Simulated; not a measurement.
# CaY3: further runs on a relaxed guess, part 4 of 4

The task, for CaY3: see whether it has a gap, which orbitals make up the states near it and how charge is shared, tighten the relaxation, test it by its phonons and get its elastic tensor.

DFT PBE, scalar-relativistic, plane waves, PAW.

## (7) Strained cells: the elastic tensor

Input file input.yaml:

```yaml
crystal:
  lattice:
    - [3.6744675428, 0.0, 0.0]
    - [-1.8372337714, 3.1821822374, 0.0]
    - [0.0, 0.0, 11.886832103]
  atoms:
    - { symbol: Ca, position: [0.3333333333, 0.6666666667, 0.5] }
    - { symbol: "Y", position: [0.0, 0.0, 0.7627614766] }
    - { symbol: "Y", position: [0.3333333333, 0.6666666667, 0.0] }
    - { symbol: "Y", position: [0.0, 0.0, 0.2372385234] }
basis:
  ecutwfc: 420
kpoints:
  mp_grid: { grid: [12, 12, 4] }
hamiltonian:
  xc: pbe
scf:
  occupations: { method: fermi_dirac, width: 0.15 }
output:
  forces: true
  stress: true
  eigenvalues: true
elastic:
  mode: relaxed_ion
  amplitude: 0.005
  stencil: two_point
```

Run with:

```console
> dft run input.yaml --threads 1 --pin off --max-ram 2560MiB --backend cpu --events-out ev --progress --plain --runs-dir out
```

Standard output:

```text
Warning: RAYON_NUM_THREADS=1 ignored (pool sized by the plan → 1); use --threads N
band count auto-derived: 29 (N_el = 43.0; filled up to band 22; 26 by the electrons, moments and atoms)
Engine: dft, aarch64-unknown-linux-gnu
Pseudopotentials: kind: paw
Pseudopotential: Ca, paw, valence charge 10, recommended cutoff 420 eV (normal), Ca.paw
Pseudopotential: Y, paw, valence charge 11, recommended cutoff 420 eV (normal), Y.paw
Functional definition: PBE
  parameter kappa = 0.804
  parameter beta = 0.06672455060314922
  exchange = pbe_x(kappa = kappa, mu = beta*pi^2/3)
  correlation = pbe_c(beta = beta)
Crystal: 4 atoms, lattice volume = 138.991 Å³
Basis set: ecut = 420 eV, 2727 PW (Γ), exchange–correlation on 50×50×160 points (8 copies of the dense FFT grid, shifted against one another)
Bands: 29, of which v1, the nominal top of the filled ones, is band 22 counted from 1 (21 counted from 0)
Symmetry: 12 space group operations
Space group: P-6m2 (ITA 187), of the structure as read, at distance tolerance 5.2e-5 Å
k-points: 57 of 576 (time reversal used)
Non-local potential: Ca, projectors of the file, l = 0: 3, l = 1: 2, l = 2: 2
Non-local potential: Y, projectors of the file, l = 0: 3, l = 1: 2, l = 2: 2, l = 3: 1
PAW form: soft (Blöchl's): semilocal exchange-correlation on the pseudo side does not see the compensation charge
PAW one-centre angular grid: Ca, 110 points (default); XC on 64 Gauss nodes
PAW one-centre angular grid: Y, 590 points (default); XC on 64 Gauss nodes
Initial density: superposition of atomic densities (neutral atoms: chi_scale 0, normalization atom), corrected by the library's trained network
Initial wavefunctions: pseudopotential atomic-orbital guess
Functional: x = pbe(κ = 0.804, μ = 0.2195149727645171), c = pbe(β = 0.06672455060314922)
SCF iter   1: F=—  HF=-13362.933710 eV  |F-HF|=—  |Δ(HF+E_count)|=         —  Δρ=2.61e-3  dr2=1.07e-1  ethr=1.77e-3  ⟨swp⟩=7.4  Hψ=8305  notcnv=0
preconditioner: auto → Kerker (q_TF=auto, 2.244 Å⁻¹)  [metal: Δε(μ)=0.010 eV  Ē_g=2.433 eV  σ=0.150 eV  W_gap=0.02  n_scr=38 (ndim 8)  ℏωp=10.4 eV  f_vac=0.000  D(μ)=6.82/eV (n_scr^D=64)]
SCF iter   2: F=—  HF=-13362.936114 eV  |F-HF|=—  |Δ(HF+E_count)|=   2.40e-3  Δρ=1.26e-3  dr2=3.30e-3  ethr=2.48e-4  ⟨swp⟩=1.0  Hψ=2109  notcnv=0
SCF iter   3: F=—  HF=-13362.936521 eV  |F-HF|=—  |Δ(HF+E_count)|=   4.07e-4  Δρ=7.96e-4  dr2=1.17e-3  ethr=7.67e-6  ⟨swp⟩=1.0  Hψ=1653  notcnv=0
SCF iter   4: F=—  HF=-13362.936709 eV  |F-HF|=—  |Δ(HF+E_count)|=   1.88e-4  Δρ=3.81e-4  dr2=4.10e-4  ethr=2.71e-6  ⟨swp⟩=1.0  Hψ=1654  notcnv=0
SCF iter   5: F=—  HF=-13362.936719 eV  |F-HF|=—  |Δ(HF+E_count)|=   1.00e-5  Δρ=9.74e-5  dr2=1.01e-4  ethr=9.54e-7  ⟨swp⟩=1.9  Hψ=1788  notcnv=0
SCF iter   6: F=—  HF=-13362.936713 eV  |F-HF|=—  |Δ(HF+E_count)|=   6.20e-6  Δρ=3.02e-5  dr2=1.73e-5  ethr=2.34e-7  ⟨swp⟩=1.0  Hψ=1653  notcnv=0
SCF iter   7: F=—  HF=-13362.936698 eV  |F-HF|=—  |Δ(HF+E_count)|=   1.41e-5  Δρ=4.78e-6  dr2=2.90e-7  ethr=4.03e-8  ⟨swp⟩=1.1  Hψ=1662  notcnv=0
SCF iter   8: F=—  HF=-13362.936699 eV  |F-HF|=—  |Δ(HF+E_count)|=   9.16e-7  Δρ=1.21e-6  dr2=1.30e-8  ethr=6.75e-10  ⟨swp⟩=1.8  Hψ=1763  notcnv=0
SCF iter   9: F=—  HF=-13362.936699 eV  |F-HF|=—  |Δ(HF+E_count)|=  2.04e-10  Δρ=4.38e-7  dr2=2.91e-9  ethr=3.02e-11  ⟨swp⟩=1.8  Hψ=1836  notcnv=0
SCF iter  10: F=—  HF=-13362.936699 eV  |F-HF|=—  |Δ(HF+E_count)|=  1.56e-10  Δρ=6.35e-8  dr2=1.29e-11  ethr=6.78e-12  ⟨swp⟩=1.1  Hψ=1658  notcnv=0
SCF iter  11: F=—  HF=-13362.936699 eV  |F-HF|=—  |Δ(HF+E_count)|=    0.00e0  Δρ=1.65e-8  dr2=8.64e-13  ethr=3.00e-14 (applied; sched 1.00e-12)  ⟨swp⟩=2.0  Hψ=2451  notcnv=0
SCF iter  12: F=-13362.936699 eV  HF=-13362.936699 eV  |F-HF|=3.64e-12  |Δ(HF+E_count)|=  7.28e-12  Δρ=3.28e-9  dr2=2.28e-14  ethr=1.00e-12  ⟨swp⟩=4.0  Hψ=4896  notcnv=0
SCF 1 converged in 12 iterations: F = -13362.936699 eV  dr2 = 2.28e-14
Crystal: 4 atoms, lattice volume = 138.296 Å³
Basis set: ecut = 420 eV, 2699 PW (Γ), exchange–correlation on 50×50×160 points (8 copies of the dense FFT grid, shifted against one another)
Symmetry: 4 space group operations
k-points: 129 of 576 (time reversal used)
Initial density: handed on by an earlier stage of this run
Initial wavefunctions: pseudopotential atomic-orbital guess (no wavefunctions were taken with the density)
iter 1 solved again at ethr=1.21e-4 eV; its pass at ethr=3.10e-3 eV (dr2=5.21e-2 eV) is discarded
SCF iter   1: F=—  HF=-13362.948065 eV  |F-HF|=—  |Δ(HF+E_count)|=         —  Δρ=4.92e-3  dr2=2.67e-2  ethr=1.21e-4  ⟨swp⟩=1.3  Hψ=23510  notcnv=0
preconditioner: auto → Kerker (q_TF=auto, 2.246 Å⁻¹)  [metal: Δε(μ)=0.004 eV  Ē_g=2.449 eV  σ=0.150 eV  W_gap=0.01  n_scr=30 (ndim 8)  ℏωp=10.5 eV  f_vac=0.000  D(μ)=6.85/eV (n_scr^D=64)]
SCF iter   2: F=—  HF=-13362.938957 eV  |F-HF|=—  |Δ(HF+E_count)|=   9.11e-3  Δρ=2.36e-3  dr2=6.86e-3  ethr=6.21e-5  ⟨swp⟩=2.0  Hψ=6591  notcnv=0
SCF iter   3: F=—  HF=-13362.936005 eV  |F-HF|=—  |Δ(HF+E_count)|=   2.95e-3  Δρ=2.58e-4  dr2=9.06e-5  ethr=1.59e-5  ⟨swp⟩=2.0  Hψ=6597  notcnv=0
SCF iter   4: F=—  HF=-13362.935999 eV  |F-HF|=—  |Δ(HF+E_count)|=   6.46e-6  Δρ=4.76e-5  dr2=5.25e-6  ethr=2.11e-7  ⟨swp⟩=2.9  Hψ=7147  notcnv=0
SCF iter   5: F=—  HF=-13362.935998 eV  |F-HF|=—  |Δ(HF+E_count)|=   7.20e-7  Δρ=1.55e-5  dr2=5.00e-7  ethr=1.22e-8  ⟨swp⟩=1.4  Hψ=4074  notcnv=0
SCF iter   6: F=—  HF=-13362.935998 eV  |F-HF|=—  |Δ(HF+E_count)|=   6.63e-8  Δρ=3.27e-6  dr2=2.36e-8  ethr=1.16e-9  ⟨swp⟩=2.1  Hψ=5246  notcnv=0
SCF iter   7: F=—  HF=-13362.935998 eV  |F-HF|=—  |Δ(HF+E_count)|=   3.39e-9  Δρ=9.10e-7  dr2=4.12e-9  ethr=5.49e-11  ⟨swp⟩=2.5  Hψ=5167  notcnv=0
SCF iter   8: F=—  HF=-13362.935998 eV  |F-HF|=—  |Δ(HF+E_count)|=  2.11e-10  Δρ=3.60e-7  dr2=7.44e-10  ethr=9.58e-12  ⟨swp⟩=1.8  Hψ=3974  notcnv=0
SCF iter   9: F=—  HF=-13362.935998 eV  |F-HF|=—  |Δ(HF+E_count)|=  9.09e-12  Δρ=1.23e-7  dr2=4.98e-11  ethr=1.73e-12  ⟨swp⟩=1.0  Hψ=3745  notcnv=0
SCF iter  10: F=—  HF=-13362.935998 eV  |F-HF|=—  |Δ(HF+E_count)|=  1.82e-12  Δρ=2.90e-8  dr2=4.39e-12  ethr=1.16e-13 (applied; sched 1.00e-12)  ⟨swp⟩=1.2  Hψ=4020  notcnv=0
SCF iter  11: F=-13362.935998 eV  HF=-13362.935998 eV  |F-HF|=1.82e-12  |Δ(HF+E_count)|=  1.82e-12  Δρ=4.74e-9  dr2=5.29e-14  ethr=1.00e-12  ⟨swp⟩=3.2  Hψ=13785  notcnv=0
SCF 2 converged in 11 iterations: F = -13362.935998 eV  dr2 = 5.29e-14
relax step   1: F+E_penalty+E_count = -13362.93599819 eV  Δ(F+E_penalty+E_count) = +0.000e0 eV  max|allowed force component| = 9.924e-3 eV/Å  Δτ_max = 0.0000 Å  (11 SCF iters, accepted)
[... from here on, the SCF cycles and remarks between the steps are left out ...]
relax step   2: F+E_penalty+E_count = -13362.93605745 eV  Δ(F+E_penalty+E_count) = -5.926e-5 eV  max|allowed force component| = 2.091e-3 eV/Å  Δτ_max = 0.0049 Å  (9 SCF iters, accepted)
relax step   3: F+E_penalty+E_count = -13362.93606290 eV  Δ(F+E_penalty+E_count) = -5.449e-6 eV  max|allowed force component| = 5.187e-4 eV/Å  Δτ_max = 0.0025 Å  (8 SCF iters, accepted)
relax step   4: F+E_penalty+E_count = -13362.93606320 eV  Δ(F+E_penalty+E_count) = -2.986e-7 eV  max|allowed force component| = 6.955e-5 eV/Å  Δτ_max = 0.0007 Å  (7 SCF iters, accepted)
relax step   5: F+E_penalty+E_count = -13362.93606320 eV  Δ(F+E_penalty+E_count) = -5.162e-9 eV  max|allowed force component| = 1.152e-6 eV/Å  Δτ_max = 0.0001 Å  (6 SCF iters, accepted)
relax step   1: F+E_penalty+E_count = -13362.93599622 eV  Δ(F+E_penalty+E_count) = +0.000e0 eV  max|allowed force component| = 9.924e-3 eV/Å  Δτ_max = 0.0000 Å  (11 SCF iters, accepted)
relax step   2: F+E_penalty+E_count = -13362.93606121 eV  Δ(F+E_penalty+E_count) = -6.500e-5 eV  max|allowed force component| = 3.515e-4 eV/Å  Δτ_max = 0.0056 Å  (9 SCF iters, accepted)
relax step   3: F+E_penalty+E_count = -13362.93606126 eV  Δ(F+E_penalty+E_count) = -4.015e-8 eV  max|allowed force component| = 7.836e-5 eV/Å  Δτ_max = 0.0001 Å  (7 SCF iters, accepted)
relax step   4: F+E_penalty+E_count = -13362.93606126 eV  Δ(F+E_penalty+E_count) = -2.061e-9 eV  max|allowed force component| = 5.448e-8 eV/Å  Δτ_max = 0.0000 Å  (6 SCF iters, accepted)
relax step   1: F+E_penalty+E_count = -13362.93597622 eV  Δ(F+E_penalty+E_count) = +0.000e0 eV  max|allowed force component| = 1.079e-2 eV/Å  Δτ_max = 0.0000 Å  (11 SCF iters, accepted)
relax step   2: F+E_penalty+E_count = -13362.93601045 eV  Δ(F+E_penalty+E_count) = -3.423e-5 eV  max|allowed force component| = 1.866e-3 eV/Å  Δτ_max = 0.0038 Å  (9 SCF iters, accepted)
relax step   3: F+E_penalty+E_count = -13362.93601151 eV  Δ(F+E_penalty+E_count) = -1.057e-6 eV  max|allowed force component| = 2.024e-6 eV/Å  Δτ_max = 0.0006 Å  (8 SCF iters, accepted)
relax step   1: F+E_penalty+E_count = -13362.93599714 eV  Δ(F+E_penalty+E_count) = +0.000e0 eV  max|allowed force component| = 1.054e-2 eV/Å  Δτ_max = 0.0000 Å  (11 SCF iters, accepted)
relax step   2: F+E_penalty+E_count = -13362.93603247 eV  Δ(F+E_penalty+E_count) = -3.533e-5 eV  max|allowed force component| = 4.921e-4 eV/Å  Δτ_max = 0.0032 Å  (9 SCF iters, accepted)
relax step   3: F+E_penalty+E_count = -13362.93603255 eV  Δ(F+E_penalty+E_count) = -7.697e-8 eV  max|allowed force component| = 6.885e-7 eV/Å  Δτ_max = 0.0002 Å  (7 SCF iters, accepted)
relax step   1: F+E_penalty+E_count = -13362.93649744 eV  Δ(F+E_penalty+E_count) = +0.000e0 eV  max|allowed force component| = 6.498e-3 eV/Å  Δτ_max = 0.0000 Å  (11 SCF iters, accepted)
relax step   2: F+E_penalty+E_count = -13362.93654036 eV  Δ(F+E_penalty+E_count) = -4.292e-5 eV  max|allowed force component| = 9.057e-4 eV/Å  Δτ_max = 0.0059 Å  (9 SCF iters, accepted)
relax step   3: F+E_penalty+E_count = -13362.93654123 eV  Δ(F+E_penalty+E_count) = -8.741e-7 eV  max|allowed force component| = 5.273e-5 eV/Å  Δτ_max = 0.0010 Å  (9 SCF iters, accepted)
relax step   4: F+E_penalty+E_count = -13362.93654123 eV  Δ(F+E_penalty+E_count) = -2.565e-9 eV  max|allowed force component| = 2.102e-5 eV/Å  Δτ_max = 0.0000 Å  (7 SCF iters, accepted)
relax step   1: F+E_penalty+E_count = -13362.93649744 eV  Δ(F+E_penalty+E_count) = +0.000e0 eV  max|allowed force component| = 6.498e-3 eV/Å  Δτ_max = 0.0000 Å  (11 SCF iters, accepted)
relax step   2: F+E_penalty+E_count = -13362.93654114 eV  Δ(F+E_penalty+E_count) = -4.370e-5 eV  max|allowed force component| = 2.660e-4 eV/Å  Δτ_max = 0.0069 Å  (9 SCF iters, accepted)
relax step   3: F+E_penalty+E_count = -13362.93654123 eV  Δ(F+E_penalty+E_count) = -9.175e-8 eV  max|allowed force component| = 2.900e-5 eV/Å  Δτ_max = 0.0003 Å  (8 SCF iters, accepted)
iter 1 solved again at ethr=1.00e-12 eV; its pass at ethr=3.10e-3 eV (dr2=1.24e-10 eV) is discarded
SCF iter   1: F=—  HF=-13362.936551 eV  |F-HF|=—  |Δ(HF+E_count)|=         —  Δρ=3.72e-7  dr2=1.30e-10  ethr=1.00e-12  ⟨swp⟩=3.2  Hψ=25269  notcnv=2
SCF iter   2: F=—  HF=-13362.936541 eV  |F-HF|=—  |Δ(HF+E_count)|=   1.01e-5  Δρ=1.72e-7  dr2=6.31e-11  ethr=3.03e-13 (applied; sched 1.00e-12)  ⟨swp⟩=3.0  Hψ=11733  notcnv=0
SCF iter   3: F=—  HF=-13362.936541 eV  |F-HF|=—  |Δ(HF+E_count)|=  7.28e-12  Δρ=1.18e-7  dr2=1.76e-11  ethr=1.47e-13 (applied; sched 1.00e-12)  ⟨swp⟩=1.0  Hψ=4756  notcnv=0
SCF iter   4: F=—  HF=-13362.936541 eV  |F-HF|=—  |Δ(HF+E_count)|=  3.64e-12  Δρ=7.16e-8  dr2=4.03e-12  ethr=4.10e-14 (applied; sched 1.00e-12)  ⟨swp⟩=1.0  Hψ=4756  notcnv=0
SCF iter   5: F=—  HF=-13362.936541 eV  |F-HF|=—  |Δ(HF+E_count)|=  3.64e-12  Δρ=3.96e-8  dr2=1.38e-12  ethr=9.37e-15 (applied; sched 1.00e-12)  ⟨swp⟩=1.0  Hψ=4756  notcnv=0
SCF iter   6: F=—  HF=-13362.936541 eV  |F-HF|=—  |Δ(HF+E_count)|=    0.00e0  Δρ=3.60e-8  dr2=1.22e-12  ethr=3.22e-15 (applied; sched 1.00e-12)  ⟨swp⟩=1.0  Hψ=4756  notcnv=0
SCF iter   7: F=—  HF=-13362.936541 eV  |F-HF|=—  |Δ(HF+E_count)|=  1.82e-12  Δρ=1.41e-8  dr2=1.81e-13  ethr=2.84e-15 (applied; sched 1.00e-12)  ⟨swp⟩=1.0  Hψ=4761  notcnv=0
SCF iter   8: F=—  HF=-13362.936541 eV  |F-HF|=—  |Δ(HF+E_count)|=  1.82e-12  Δρ=1.05e-8  dr2=1.08e-13  ethr=1.00e-12  ⟨swp⟩=3.0  Hψ=11648  notcnv=0
SCF iter   9: F=-13362.936541 eV  HF=-13362.936541 eV  |F-HF|=0.00e0  |Δ(HF+E_count)|=  3.64e-12  Δρ=1.20e-9  dr2=1.37e-15  ethr=1.00e-12  ⟨swp⟩=3.0  Hψ=12813  notcnv=0
SCF 29 converged in 9 iterations: F = -13362.936541 eV  dr2 = 1.37e-15
SCF converged after 12 iterations
Free energy (F): -13362.936699 eV
Harris-Foulkes:  -13362.936699 eV  (|F-HF|=3.64e-12)
Internal energy: -13362.441544 eV  (E = F + TS)
E sigma→0 (E₀):  -13362.689122 eV
Entropy (-TS):   -0.495155 eV (-123.789 meV/atom)
Fermi energy:    8.126862 eV
--- Per-component energies (eV) ---
  E_band       = -546.905627
  E_kinetic    = 1188.981156
  E_local      = -2755.777659  (includes V_loc(G=0)·N_el)
  E_nonlocal   = 214.128729
  E_hartree    = 897.277113
  E_xc         = -654.329941
  E_vxc        = -764.483208  (∫ρ·V_xc dr)
  E_paw        = -9334.343014  (= ΣΔE_a)
  E_vpaw       = -224.308873  (= ΣTr[D̂ρ^β])
  E_aug_tail   = 0.000003  (compensation charges beyond the density's cutoff)
  E_ewald      = -2918.377932
  E_smearing   = -0.495155  (= −TS)
  E_closure    = 0.000000  (closes the sum)
  Σ components = -13362.936699   (vs F -13362.936699, Δ=0.00e0)
--- Forces (eV/Å), atoms counted from 1 ---
  atom   1  Ca     0.00000000     0.00000000     0.00000000
  atom   2  Y     -0.00000000    -0.00000000     0.00003141
  atom   3  Y      0.00000000     0.00000000     0.00000000
  atom   4  Y     -0.00000000    -0.00000000    -0.00003141
  max |Σ_I F_I| component: 7.86e-17 eV/Å
--- Stress (GPa, compression-positive) ---
       -0.001670      -0.000000      -0.000000
       -0.000000      -0.001670      -0.000000
       -0.000000      -0.000000       0.001250
  P = ⅓ Tr σ = -0.0007 GPa (-0.007 kbar)
--- Band table (eV; the first three rows and the last of 57) ---
  k-point 0: bands = ["-34.7027", "-34.6999", "-34.4245", "-33.3494", "-14.8546", "-14.7243", "-14.5085", "-14.5085", "-14.5035", "-14.5035", "-14.3781", "-14.2797", "-14.2797", "-14.2784", "-14.2418", "-14.2418", "3.6259", "4.8116", "5.0413", "6.4426", "8.3873", "9.1322", "9.4639", "9.7890", "9.7890", "9.8057", "9.8057", "10.1597", "10.1597"]
[... 3 lines left out ...]
--- Elastic constants: 3 strain directions × 2 members + reference (group order 12) ---
  dense FFT box of the reference and of every strained cell: 25×25×80
  strains applied: 11, 33, 23; error gains: componentwise 1.00 (the most a stress slope's error grows in a printed constant), spectral 1.41 (1 for all six strains in a standard setting)
  C = ∂σ_k/∂η_j (tension-positive GPa; Voigt order 11 22 33 23 13 12):
        58.704     23.527     14.923     -0.000     -0.000      0.000
        23.527     58.704     14.923      0.000      0.000      0.000
        14.927     14.927     62.336     -0.000     -0.000      0.000
         0.000     -0.000      0.000     14.529      0.000      0.000
         0.000     -0.000      0.000     -0.000     14.529      0.000
         0.000     -0.000      0.000      0.000      0.000     17.588
  reference stress σ⁰ (GPa):      0.002      0.002     -0.001      0.000      0.000      0.000
  C* (energy form; C + prestress term) asymmetry max|C*_kj − C*_jk| = 4.942e-4 GPa — a small one proves nothing (zero by symmetry where the batch's group is 432, −43m or m−3m); a large one is finite-difference/SCF noise where every solve meets its electron count
  moduli (Voigt/Reuss/Hill, GPa): K = 31.83/31.80/31.81   G = 17.75/17.11/17.43   E = 44.22   ν = 0.268
  mechanically stable: yes (min eigenvalue of sym C = 14.53 GPa)
  strain η (Voigt 11):  stress-route row diagonal C_11 = 58.70 GPa, energy-path curvature d²(F+E_count+ΔE)/dδ²/Ω₀ = 58.70 GPa
         δ    σ_11 (GPa)             F (eV)   n_scf  n_hpsi   n_pw
    -5.000e-3      -0.2960      -13362.9360632       9   61489   2734   relax 5 steps, max|allowed force component| 1.15e-6 eV/Å
     5.000e-3       0.2911      -13362.9360613       8   57709   2756   relax 4 steps, max|allowed force component| 5.45e-8 eV/Å
  strain η (Voigt 33):  stress-route row diagonal C_33 = 62.34 GPa, energy-path curvature d²(F+E_count+ΔE)/dδ²/Ω₀ = 62.33 GPa
         δ    σ_33 (GPa)             F (eV)   n_scf  n_hpsi   n_pw
    -5.000e-3      -0.3162      -13362.9360115       8   26923   2728   relax 3 steps, max|allowed force component| 2.02e-6 eV/Å
     5.000e-3       0.3072      -13362.9360325       7   25943   2752   relax 3 steps, max|allowed force component| 6.88e-7 eV/Å
  strain η (Voigt 23):  stress-route row diagonal C_44 = 14.53 GPa, energy-path curvature d²(F+E_count+ΔE)/dδ²/Ω₀ = 14.53 GPa
         δ    σ_23 (GPa)             F (eV)   n_scf  n_hpsi   n_pw
    -5.000e-3      -0.0726      -13362.9365412       9   81708   2743   relax 4 steps, max|allowed force component| 2.10e-5 eV/Å
     5.000e-3       0.0726      -13362.9365412       9   87682   2743   relax 3 steps, max|allowed force component| 2.90e-5 eV/Å
```

It took 18 min on 1 thread of Arm Neoverse V2, shared host; peak memory 0.79 GiB.

Derived from the tensor and the density, 3.665 g/cm³, with v_l = √((B+4G/3)/ρ), v_t = √(G/ρ), v_m = [(2/v_t³+1/v_l³)/3]^(−1/3) and Θ = (ħ/k_B)·v_m·(6π²n/V)^(1/3):

| quantity | value |
| --- | --- |
| bulk modulus B | 31.8 GPa |
| shear modulus G | 17.4 GPa |
| B/G | 1.82 |
| universal anisotropy index | 0.19 |
| sound speeds v_l, v_t | 3876, 2181 m/s |
| Debye temperature Θ | 221 K |

Young's modulus by Cartesian direction:

| direction | E (GPa) |
| --- | --- |
| (1, 0, 0) | 48 |
| (0, 1, 0) | 48 |
| (0, 0, 1) | 57 |
| (1, 1, 0) | 48 |
| (1, 0, 1) | 40 |
| (0, 1, 1) | 40 |
| (1, 1, 1) | 40 |

## (8) Summary of results

What follows sums up all 4 parts.

| quantity | value |
| --- | --- |
| gap | none (metal) |
| states at the Fermi level | 5.67 per eV per cell |
| highest frequency on the q mesh | 190 cm⁻¹ |
| zero-point energy | 20.0 meV/atom |
| S and C_V at 300 K | 5.18 and 2.93 k_B/atom |
| C11, C12, C44 (relaxed-ion) | 59, 24, 15 GPa |
| C33, C13, C66 (relaxed-ion) | 62, 15, 18 GPa |
| B, G, E (Hill) (relaxed-ion) | 32, 17, 44 GPa |
| Poisson ratio (relaxed-ion) | 0.27 |
| Debye temperature | 221 K |

In words: There is no gap at this level. Of the projected weight within 0.25 eV of the Fermi level, the largest part is Y 4d (89 %). The projections leave out shells that the potentials don't hold, such as empty d states. No mode on the 2×2×1 mesh is imaginary. The q mesh is coarse, so values between its points are rough. At 300 K the heat capacity has reached 98 % of the Dulong–Petit value, so most modes are already excited. It is stable against strain: the least eigenvalue of C is 15 GPa. B/G = 1.82 lies over 1.75, which by Pugh's rule of thumb suggests ductile behaviour; Young's modulus ranges from about 39 to 57 GPa with direction. In a metal such response values depend on mesh and smearing, which were not converged here.
